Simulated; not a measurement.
# MnAu2: the cost of one run

Method: DFT PBE, scalar-relativistic, plane waves, PAW.

1 further run of the same task is left out (set aside as unsound or not needed).

## (1) The starting structure

It takes space group I4/mmm (No. 139, tetragonal). Conventional cell: a = 3.595 Å, b = 3.595 Å, c = 8.852 Å, α = 90.00°, β = 90.00°, γ = 90.00°. Zr (site symmetry 4/mmm) is surrounded by 10 Au at 2.94 to 2.95 Å. Around Au (site symmetry 4mm) lie 5 Au at 2.93 to 2.97 Å and 5 Zr at 2.94 to 2.95 Å.

As a file:

```cif
data_structure
_symmetry_space_group_name_H-M 'P 1'
_symmetry_Int_Tables_number 1
_cell_length_a 5.1040
_cell_length_b 5.1040
_cell_length_c 5.1040
_cell_angle_alpha 138.756
_cell_angle_beta 138.756
_cell_angle_gamma 59.746
_cell_volume 57.21
loop_
_atom_site_label
_atom_site_type_symbol
_atom_site_fract_x
_atom_site_fract_y
_atom_site_fract_z
_atom_site_occupancy
Zr1 Zr 0.00000 0.00000 0.00000 1
Au1 Au 0.66798 0.66798 0.00000 1
Au2 Au 0.33202 0.33202 0.00000 1
```

It goes back to an entry of the Materials Project, which need not be the stable form.

It is the result of an earlier relaxation at this level (volume 19.07 Å³/atom; gap on the mesh: none (metal)).

## (2) The substitution Zr → Mn

The start of MnAu2: fractional positions of relaxed ZrAu2, cell scaled by 0.944, a guess from tabulated radii. Atoms that may carry a moment start with parallel spins.

## (3) Quick check of gap, pressure and forces (MnAu2)

input.yaml reads:

```yaml
crystal:
  lattice:
    - [-1.6977352235, 1.6977352235, 4.1799230828]
    - [1.6977352235, -1.6977352235, 4.1799230828]
    - [1.6977352235, 1.6977352235, -4.1799230828]
  atoms:
    - { symbol: Mn, position: [0.0, 0.0, 0.0], spin: 4.0 }
    - { symbol: Au, position: [0.6679846925, 0.6679846925, 0.0] }
    - { symbol: Au, position: [0.3320153075, 0.3320153075, 0.0] }
basis:
  ecutwfc: 420
kpoints:
  mp_grid: { grid: [8, 8, 8] }
hamiltonian:
  xc: pbe
scf:
  occupations: { method: gaussian, width: 0.1 }
  lower_state_search: "off"
output:
  forces: true
  stress: true
  eigenvalues: true
  populations: true
magnetization:
  spin_polarized: true
```

On the command line:

```
dft run input.yaml --threads 1 --pin off --max-ram 1331MiB --backend cpu --events-out ev --progress --plain --runs-dir out
```

Q: Estimate wall time and peak memory on 1 thread of an x86-64 CPU, shared host.

About 12 s, with a peak of 0.51 GiB.
